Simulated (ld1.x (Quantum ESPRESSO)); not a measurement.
# Molybdenum: generating and testing a TM potential, part 2 of 2

Do these settings give a usable potential? It is generated, then checked for transferability, scattering, ghosts and hardness.

ld1.x (Quantum ESPRESSO) 7.5; LDA (PW92), scalar-relativistic. The steps go on from the part before.

### 3 Transferability test

Contents of Mo.test.in:

```
 &input
   title='Mo', zed=42., rel=1, dft='PW', iswitch=2,
   config='[Kr] 4d5 5s1 5p0'
 /
 &test
   file_pseudo='Mo.UPF', nconf=10,
   configts(1)='4d5 5s1 5p0',
   configts(2)='4d5 5s0 5p0',
   configts(3)='4d4 5s0 5p0',
   configts(4)='4d3 5s0 5p0',
   configts(5)='4d2 5s0 5p0',
   configts(6)='4d4 5s2 5p0',
   configts(7)='4d4 5s1 5p1',
   configts(8)='4d6 5s0 5p0',
   configts(9)='4d5 5s1 5p0', lsdts(9)=1,
   configts(10)='4d5 5s0 5p0', lsdts(10)=1
 /
```

On the command line:

```
ld1.x < Mo.test.in > Mo.test.out
```

Mo.test.out, the pseudopotential blocks, each with the warnings that came before it:

```text
     ---------------------- Testing the pseudopotential ----------------------

     Mo
     scalar relativistic calculation

     atomic number is 42.00   valence charge is  6.00
     dft =PW   lsd =0 sic =0 latt =0  beta=0.20 tr2=1.0E-14
     mesh =1229 r(mesh) = 100.71859 xmin = -7.00 dx = 0.01250

     n l     nl             e AE (Ry)        e PS (Ry)    De AE-PS (Ry)
     3 2     4D   1( 5.00)       -0.28905       -0.28905        0.00000
     1 0     5S   1( 1.00)       -0.31766       -0.31766       -0.00000
     2 1     5P   1( 0.00)       -0.08532       -0.08532        0.00000

     eps = 2.9E-15  iter = 12

     Etot =   -8088.838139 Ry,   -4044.419069 Ha, -110054.249435 eV
     Etotps =   -32.466526 Ry,     -16.233263 Ha,    -441.729583 eV

     Ekin =      17.849593 Ry,       8.924797 Ha,     242.856090 eV
     Encl =     -43.084511 Ry,     -21.542255 Ha,    -586.194631 eV
     Ehrt =      14.761957 Ry,       7.380978 Ha,     200.846654 eV
     Ecxc =     -22.413366 Ry,     -11.206683 Ha,    -304.949375 eV
     (Ecc =     -16.467728 Ry,      -8.233864 Ha,    -224.054850 eV)
     Epseu=       0.419801 Ry,       0.209900 Ha,       5.711678 eV

     ---------------------- End of pseudopotential test ----------------------

     ---------------------- Testing the pseudopotential ----------------------

     Mo
     scalar relativistic calculation

     atomic number is 42.00   valence charge is  6.00
     dft =PW   lsd =0 sic =0 latt =0  beta=0.20 tr2=1.0E-14
     mesh =1229 r(mesh) = 100.71859 xmin = -7.00 dx = 0.01250

     n l     nl             e AE (Ry)        e PS (Ry)    De AE-PS (Ry)
     3 2     4D   1( 5.00)       -0.78342       -0.78231       -0.00111
     1 0     5S   1( 0.00)       -0.74546       -0.74678        0.00132
     2 1     5P   1( 0.00)       -0.44582       -0.44737        0.00155

     eps = 1.2E-15  iter = 10

     Etot =   -8088.310570 Ry,   -4044.155285 Ha, -110047.071493 eV
     Etotps =   -31.938301 Ry,     -15.969150 Ha,    -434.542718 eV
     dEtot_ae =       0.527569 Ry
     dEtot_ps =       0.528225 Ry,   Delta E=      -0.000656 Ry

     Ekin =      18.490763 Ry,       9.245382 Ha,     251.579648 eV
     Encl =     -40.276159 Ry,     -20.138079 Ha,    -547.985057 eV
     Ehrt =      11.982584 Ry,       5.991292 Ha,     163.031357 eV
     Ecxc =     -22.135489 Ry,     -11.067744 Ha,    -301.168666 eV
     (Ecc =     -16.467728 Ry,      -8.233864 Ha,    -224.054850 eV)

     ---------------------- End of pseudopotential test ----------------------

     Warning: n=2, l=1 expected 0 nodes, found 1
     ---------------------- Testing the pseudopotential ----------------------

     Mo
     scalar relativistic calculation

     atomic number is 42.00   valence charge is  6.00
     dft =PW   lsd =0 sic =0 latt =0  beta=0.20 tr2=1.0E-14
     mesh =1229 r(mesh) = 100.71859 xmin = -7.00 dx = 0.01250

     n l     nl             e AE (Ry)        e PS (Ry)    De AE-PS (Ry)
     3 2     4D   1( 4.00)       -1.54769       -1.55906        0.01137  !
     1 0     5S   1( 0.00)       -1.32284       -1.32631        0.00347
     2 1     5P   1( 0.00)       -0.94218       -0.94218        0.00000

     eps = 3.2E-15  iter = 10

     Etot =   -8087.156557 Ry,   -4043.578279 Ha, -110031.370356 eV
     Etotps =   -30.780582 Ry,     -15.390291 Ha,    -418.791153 eV
     dEtot_ae =       1.681581 Ry
     dEtot_ps =       1.685944 Ry,   Delta E=      -0.004362 Ry

     Ekin =      16.789186 Ry,       8.394593 Ha,     228.428517 eV
     Encl =     -34.584371 Ry,     -17.292186 Ha,    -470.544344 eV
     Ehrt =       8.374827 Ry,       4.187413 Ha,     113.945321 eV
     Ecxc =     -21.360224 Ry,     -10.680112 Ha,    -290.620647 eV
     (Ecc =     -16.467728 Ry,      -8.233864 Ha,    -224.054850 eV)

     ---------------------- End of pseudopotential test ----------------------

     ---------------------- Testing the pseudopotential ----------------------

     Mo
     scalar relativistic calculation

     atomic number is 42.00   valence charge is  6.00
     dft =PW   lsd =0 sic =0 latt =0  beta=0.20 tr2=1.0E-14
     mesh =1229 r(mesh) = 100.71859 xmin = -7.00 dx = 0.01250

     n l     nl             e AE (Ry)        e PS (Ry)    De AE-PS (Ry)
     3 2     4D   1( 3.00)       -2.43373       -2.47669        0.04296  !
     1 0     5S   1( 0.00)       -1.97906       -1.99498        0.01593  !
     2 1     5P   1( 0.00)       -1.52343       -1.52343        0.00000

     eps = 6.0E-15  iter = 14

     Etot =   -8085.174857 Ry,   -4042.587428 Ha, -110004.407948 eV
     Etotps =   -28.773344 Ry,     -14.386672 Ha,    -391.481282 eV
     dEtot_ae =       3.663282 Ry
     dEtot_ps =       3.693182 Ry,   Delta E=      -0.029900 Ry

     Ekin =      14.071964 Ry,       7.035982 Ha,     191.458819 eV
     Encl =     -27.535193 Ry,     -13.767596 Ha,    -374.635380 eV
     Ehrt =       5.057174 Ry,       2.528587 Ha,      68.806360 eV
     Ecxc =     -20.367289 Ry,     -10.183644 Ha,    -277.111082 eV
     (Ecc =     -16.467728 Ry,      -8.233864 Ha,    -224.054850 eV)

     ---------------------- End of pseudopotential test ----------------------

     Warning: n=1, l=0 expected 0 nodes, found 1
     ---------------------- Testing the pseudopotential ----------------------

     Mo
     scalar relativistic calculation

     atomic number is 42.00   valence charge is  6.00
     dft =PW   lsd =0 sic =0 latt =0  beta=0.20 tr2=1.0E-14
     mesh =1229 r(mesh) = 100.71859 xmin = -7.00 dx = 0.01250

     n l     nl             e AE (Ry)        e PS (Ry)    De AE-PS (Ry)
     3 2     4D   1( 2.00)       -3.41717       -3.51155        0.09439  !
     1 0     5S   1( 0.00)       -2.69999       -2.79748        0.09749  !
     2 1     5P   1( 0.00)       -2.17466       -2.17466        0.00000

     eps = 3.1E-17  iter = 10

     Etot =   -8082.256974 Ry,   -4041.128487 Ha, -109964.708134 eV
     Etotps =   -25.788181 Ry,     -12.894091 Ha,    -350.866080 eV
     dEtot_ae =       6.581164 Ry
     dEtot_ps =       6.678344 Ry,   Delta E=      -0.097180 Ry

     Ekin =      10.344648 Ry,       5.172324 Ha,     140.746102 eV
     Encl =     -19.319929 Ry,      -9.659964 Ha,    -262.861022 eV
     Ehrt =       2.384092 Ry,       1.192046 Ha,      32.437225 eV
     Ecxc =     -19.196992 Ry,      -9.598496 Ha,    -261.188386 eV
     (Ecc =     -16.467728 Ry,      -8.233864 Ha,    -224.054850 eV)

     ---------------------- End of pseudopotential test ----------------------

     ---------------------- Testing the pseudopotential ----------------------

     Mo
     scalar relativistic calculation

     atomic number is 42.00   valence charge is  6.00
     dft =PW   lsd =0 sic =0 latt =0  beta=0.20 tr2=1.0E-14
     mesh =1229 r(mesh) = 100.71859 xmin = -7.00 dx = 0.01250

     n l     nl             e AE (Ry)        e PS (Ry)    De AE-PS (Ry)
     3 2     4D   1( 4.00)       -0.42616       -0.43383        0.00766  !
     1 0     5S   1( 2.00)       -0.37293       -0.37157       -0.00136
     2 1     5P   1( 0.00)       -0.11353       -0.11104       -0.00249

     eps = 4.3E-15  iter = 10

     Etot =   -8088.827530 Ry,   -4044.413765 Ha, -110054.105104 eV
     Etotps =   -32.452085 Ry,     -16.226042 Ha,    -441.533105 eV
     dEtot_ae =       0.010608 Ry
     dEtot_ps =       0.014441 Ry,   Delta E=      -0.003833 Ry

     Ekin =      15.967481 Ry,       7.983741 Ha,     217.248651 eV
     Encl =     -41.321504 Ry,     -20.660752 Ha,    -562.207696 eV
     Ehrt =      14.024885 Ry,       7.012443 Ha,     190.818288 eV
     Ecxc =     -22.101852 Ry,     -11.050926 Ha,    -300.711015 eV
     (Ecc =     -16.467728 Ry,      -8.233864 Ha,    -224.054850 eV)
     Epseu=       0.978904 Ry,       0.489452 Ha,      13.318667 eV

     ---------------------- End of pseudopotential test ----------------------

     BEWARE! Errors in PS-KS equations
     ---------------------- Testing the pseudopotential ----------------------

     Mo
     scalar relativistic calculation

     atomic number is 42.00   valence charge is  6.00
     dft =PW   lsd =0 sic =0 latt =0  beta=0.20 tr2=1.0E-14
     mesh =1229 r(mesh) = 100.71859 xmin = -7.00 dx = 0.01250

     n l     nl             e AE (Ry)        e PS (Ry)    De AE-PS (Ry)
     3 2     4D   1( 4.00)       -0.51894       -0.96159        0.44265  !
     1 0     5S   1( 1.00)       -0.43660       -0.82895        0.39236  !
     2 1     5P   1( 1.00)       -0.16336       -0.16336        0.00000

     eps = 3.9E-15  iter = 30

     Etot =   -8088.561577 Ry,   -4044.280789 Ha, -110050.486625 eV
     Etotps =   -32.019780 Ry,     -16.009890 Ha,    -435.651303 eV
     dEtot_ae =       0.276561 Ry
     dEtot_ps =       0.446745 Ry,   Delta E=      -0.170184 Ry

     Ekin =      16.184212 Ry,       8.092106 Ha,     220.197420 eV
     Encl =     -38.193324 Ry,     -19.096662 Ha,    -519.646650 eV
     Ehrt =      11.120553 Ry,       5.560276 Ha,     151.302831 eV
     Ecxc =     -21.745787 Ry,     -10.872893 Ha,    -295.866502 eV
     (Ecc =     -16.467728 Ry,      -8.233864 Ha,    -224.054850 eV)
     Epseu=       0.614566 Ry,       0.307283 Ha,       8.361598 eV

     ---------------------- End of pseudopotential test ----------------------

     ---------------------- Testing the pseudopotential ----------------------

     Mo
     scalar relativistic calculation

     atomic number is 42.00   valence charge is  6.00
     dft =PW   lsd =0 sic =0 latt =0  beta=0.20 tr2=1.0E-14
     mesh =1229 r(mesh) = 100.71859 xmin = -7.00 dx = 0.01250

     n l     nl             e AE (Ry)        e PS (Ry)    De AE-PS (Ry)
     3 2     4D   1( 6.00)       -0.18474       -0.18384       -0.00090
     1 0     5S   1( 0.00)       -0.27287       -0.27568        0.00280
     2 1     5P   1( 0.00)       -0.06336       -0.06572        0.00236

     eps = 3.4E-16  iter = 10

     Etot =   -8088.778048 Ry,   -4044.389024 Ha, -110053.431859 eV
     Etotps =   -32.404130 Ry,     -16.202065 Ha,    -440.880648 eV
     dEtot_ae =       0.060091 Ry
     dEtot_ps =       0.062396 Ry,   Delta E=      -0.002305 Ry

     Ekin =      19.234491 Ry,       9.617246 Ha,     261.698582 eV
     Encl =     -44.361031 Ry,     -22.180516 Ha,    -603.562580 eV
     Ehrt =      15.370599 Ry,       7.685299 Ha,     209.127650 eV
     Ecxc =     -22.648188 Ry,     -11.324094 Ha,    -308.144300 eV
     (Ecc =     -16.467728 Ry,      -8.233864 Ha,    -224.054850 eV)

     ---------------------- End of pseudopotential test ----------------------

     ---------------------- Testing the pseudopotential ----------------------

     Mo
     scalar relativistic calculation

     atomic number is 42.00   valence charge is  6.00
     dft =PW   lsd =1 sic =0 latt =0  beta=0.20 tr2=1.0E-14
     mesh =1229 r(mesh) = 100.71859 xmin = -7.00 dx = 0.01250

     n l     nl             e AE (Ry)        e PS (Ry)    De AE-PS (Ry)
     3 2     4D   1( 5.00)       -0.34323       -0.34297       -0.00025
     1 0     5S   1( 1.00)       -0.35521       -0.35562        0.00041
     2 1     5P   1( 0.00)       -0.10386       -0.10448        0.00062
     3 2     4D   2( 0.00)       -0.12618       -0.12288       -0.00330
     1 0     5S   2( 0.00)       -0.20041       -0.19894       -0.00148
     2 1     5P   2( 0.00)       -0.02307       -0.02236       -0.00072

     eps = 3.2E-15  iter = 16

     Etot =   -8089.138066 Ry,   -4044.569033 Ha, -110058.330150 eV
     Etotps =   -32.771268 Ry,     -16.385634 Ha,    -445.875821 eV
     dEtot_ae =      -0.299927 Ry
     dEtot_ps =      -0.304743 Ry,   Delta E=       0.004816 Ry

     Ekin =      18.015381 Ry,       9.007690 Ha,     245.111743 eV
     Encl =     -43.437822 Ry,     -21.718911 Ha,    -591.001676 eV
     Ehrt =      14.977091 Ry,       7.488545 Ha,     203.773704 eV
     Ecxc =     -22.786681 Ry,     -11.393340 Ha,    -310.028587 eV
     (Ecc =     -16.467728 Ry,      -8.233864 Ha,    -224.054850 eV)
     Epseu=       0.460763 Ry,       0.230381 Ha,       6.268995 eV

     ---------------------- End of pseudopotential test ----------------------

     ---------------------- Testing the pseudopotential ----------------------

     Mo
     scalar relativistic calculation

     atomic number is 42.00   valence charge is  6.00
     dft =PW   lsd =1 sic =0 latt =0  beta=0.20 tr2=1.0E-14
     mesh =1229 r(mesh) = 100.71859 xmin = -7.00 dx = 0.01250

     n l     nl             e AE (Ry)        e PS (Ry)    De AE-PS (Ry)
     3 2     4D   1( 5.00)       -0.84872       -0.84763       -0.00108
     1 0     5S   1( 0.00)       -0.78510       -0.78776        0.00267
     2 1     5P   1( 0.00)       -0.46902       -0.51348        0.04446  !
     3 2     4D   2( 0.00)       -0.63615       -0.63209       -0.00406
     1 0     5S   2( 0.00)       -0.64735       -0.64645       -0.00090
     2 1     5P   2( 0.00)       -0.38058       -0.38008       -0.00050

     eps = 8.8E-15  iter =  8

     Etot =   -8088.570932 Ry,   -4044.285466 Ha, -110050.613903 eV
     Etotps =   -32.202645 Ry,     -16.101323 Ha,    -438.139311 eV
     dEtot_ae =       0.267207 Ry
     dEtot_ps =       0.263880 Ry,   Delta E=       0.003327 Ry

     Ekin =      18.700037 Ry,       9.350019 Ha,     254.426966 eV
     Encl =     -40.562110 Ry,     -20.281055 Ha,    -551.875627 eV
     Ehrt =      12.117313 Ry,       6.058657 Ha,     164.864445 eV
     Ecxc =     -22.457885 Ry,     -11.228943 Ha,    -305.555094 eV
     (Ecc =     -16.467728 Ry,      -8.233864 Ha,    -224.054850 eV)

     ---------------------- End of pseudopotential test ----------------------
```

1 test gave no usable energy difference (4d4 5s1 5p1).

Excitation and ionisation energies from 4d5 5s1 5p0, with the error of the potential. Spin-polarised rows fill open shells by Hund's rule and count from the unpolarised reference. A star marks tests that logged a warning.

```tsv
valence configuration	charge	ΔE all-electron (eV)	error AE − PS (meV)
4d5 5s0 5p0	+1	7.178	-8.9
4d4 5s0 5p0 *	+2	22.879	-59
4d3 5s0 5p0	+3	49.841	-407
4d2 5s0 5p0 *	+4	89.541	-1322
4d4 5s2 5p0	0	0.144	-52
4d6 5s0 5p0	0	0.818	-31
4d5 5s1 5p0 (spin-polarised)	0	-4.081	+66
4d5 5s0 5p0 (spin-polarised)	+1	3.636	+45
```

### 4 Logarithmic derivatives

Taken from the files of the generation run. The phase is arctan(r·u′/u) with u = r·R, unwrapped, with energies in Ry. A pole is an energy at which the radial function vanishes at the test radius. The pseudo phase is shifted by a multiple of π to meet the all-electron one at the reference energy. Levels narrower than the energy grid can be missing from the poles. The last column is the largest difference on the grid between −1 and +1 Ry.

```tsv
channel	radius (bohr)	reference (Ry)	poles AE	poles PS	window around the reference with phases within 0.05 rad (Ry)	largest difference near zero (rad)
s	4.18	-0.32	0.09, 3.11	0.09, 2.59	below 1.0	0.028
p	4.18	-0.09	0.66, 3.83	-1.37, 0.65, 3.46	-1.4 to 1.6	0.003
d	4.18	-0.29	-0.23, 1.81	-0.23, 1.81	below 3.1	0.007
```

Phases (rad) along the scan:

| E (Ry) | s AE | s PS | d AE | d PS |
| --- | --- | --- | --- | --- |
| -2.00 | 1.380 | 1.380 | 1.402 | 1.402 |
| -1.52 | 1.340 | 1.340 | 1.377 | 1.377 |
| -1.04 | 1.251 | 1.250 | 1.334 | 1.334 |
| -0.56 | 0.755 | 0.754 | 1.209 | 1.209 |
| -0.08 | -1.452 | -1.453 | -1.787 | -1.787 |
| 0.40 | -1.693 | -1.697 | -2.208 | -2.207 |
| 0.88 | -1.895 | -1.923 | -4.098 | -4.093 |
| 1.36 | -2.925 | -3.422 | -4.587 | -4.586 |
| 1.84 | -4.388 | -4.495 | -4.719 | -4.718 |
| 2.32 | -4.596 | -4.659 | -4.813 | -4.810 |
| 2.80 | -4.678 | -4.750 | -4.965 | -4.956 |
| 3.28 | -4.730 | -4.879 | -5.956 | -5.821 |
| 3.76 | -4.779 | -6.427 | -7.562 | -7.541 |
| 4.24 | -4.843 | -7.699 | -7.742 | -7.735 |
| 4.72 | -4.988 | -7.806 | -7.810 | -7.806 |

### 5 Plane-wave convergence, by spherical Bessel functions

A separate test, outside the generator: the pseudo-atom's Hamiltonian at the reference potential is diagonalised in spherical Bessel functions j_l(qr) that vanish at 20 bohr, with q² up to the cutoff.

All-electron valence levels (Ry): 5s -0.3177, 5p -0.0853, 4d -0.2890. The lowest levels of each channel (Ry) by cutoff; the last column sums, over occupied levels, occupation times the distance from the level at 400 Ry. A positive value at high cutoff is not a bound level.

| cutoff (Ry) | s #1 | s #2 | p #1 | p #2 | d #1 | f #1 | Σ f·Δε (mRy) |
| --- | --- | --- | --- | --- | --- | --- | --- |
| 8 | -1.8479 | -0.2869 | -0.0853 | 0.0508 | -0.0001 | 0.1073 | 1475.4 |
| 12 | -3.3386 | -0.3124 | -0.3230 | -0.0853 | -0.0826 | 0.1073 | 1037.5 |
| 15 | -3.7387 | -0.3155 | -0.8209 | -0.0853 | -0.1330 | 0.1073 | 782.4 |
| 21 | -4.0976 | -0.3164 | -1.1792 | -0.0853 | -0.2347 | 0.1073 | 273.0 |
| 30 | -4.1362 | -0.3172 | -1.3514 | -0.0853 | -0.2785 | 0.1073 | 53.3 |
| 40 | -4.1395 | -0.3174 | -1.3709 | -0.0853 | -0.2886 | 0.1073 | 2.6 |
| 45 | -4.1398 | -0.3175 | -1.3718 | -0.0853 | -0.2889 | 0.1073 | 0.8 |
| 55 | -4.1399 | -0.3176 | -1.3719 | -0.0853 | -0.2890 | 0.1073 | 0.4 |
| 400 | -4.1413 | -0.3177 | -1.3724 | -0.0853 | -0.2890 | 0.1073 | 0.0 |

The sum stays within 10 mRy from 40 Ry and within 1 mRy from 45 Ry. The sum leaves out empty levels, which can need more. Ghost test: ghost states, bound below the all-electron valence or empty levels of the same l: s at -56.3 eV, p at -18.7 eV.

### 6 Results

This closing draws on all 2 parts.

| quantity | value |
| --- | --- |
| cutoffs for 10 and 1 mRy, occupied levels | 40 Ry and 45 Ry |
| bound ghosts | s at -56.35 eV, p at -18.67 eV |
| largest test error (AE − PS), unpolarised tests | -1322 meV, for 4d2 5s0 5p0 (one of 3 tests with a warning) (1 test unsolved) |
| largest phase difference near zero energy, channels read | 0.028 rad |

In words: It has a bound ghost (s, p), a state that the atom doesn't have, and that rules the file out. The worst unpolarised test, 4d2 5s0 5p0, is off by 1322 meV on 89.5 eV; by total energies transferability rates as poor. That test lies far up in energy; among those under 40 eV, nearer to bonding, the largest error is 59 meV. Of the tests 1 gave no usable energy difference, which is a warning in itself. By its cutoff, 40 Ry for the looser tolerance, it is of middling hardness. The slowest occupied level is 4d: taken alone it needs 40 Ry to come within 1 mRy, against 25 Ry for 5s. Near zero energy the phases of the channels with partial waves agree within 0.028 rad. The pseudo curves have a pole with no partner nearby in the atom's: p at -1.37 Ry.

Cost: the run behind this took 1.9 s on one thread of Arm Neoverse V1. The machine was shared with other jobs.
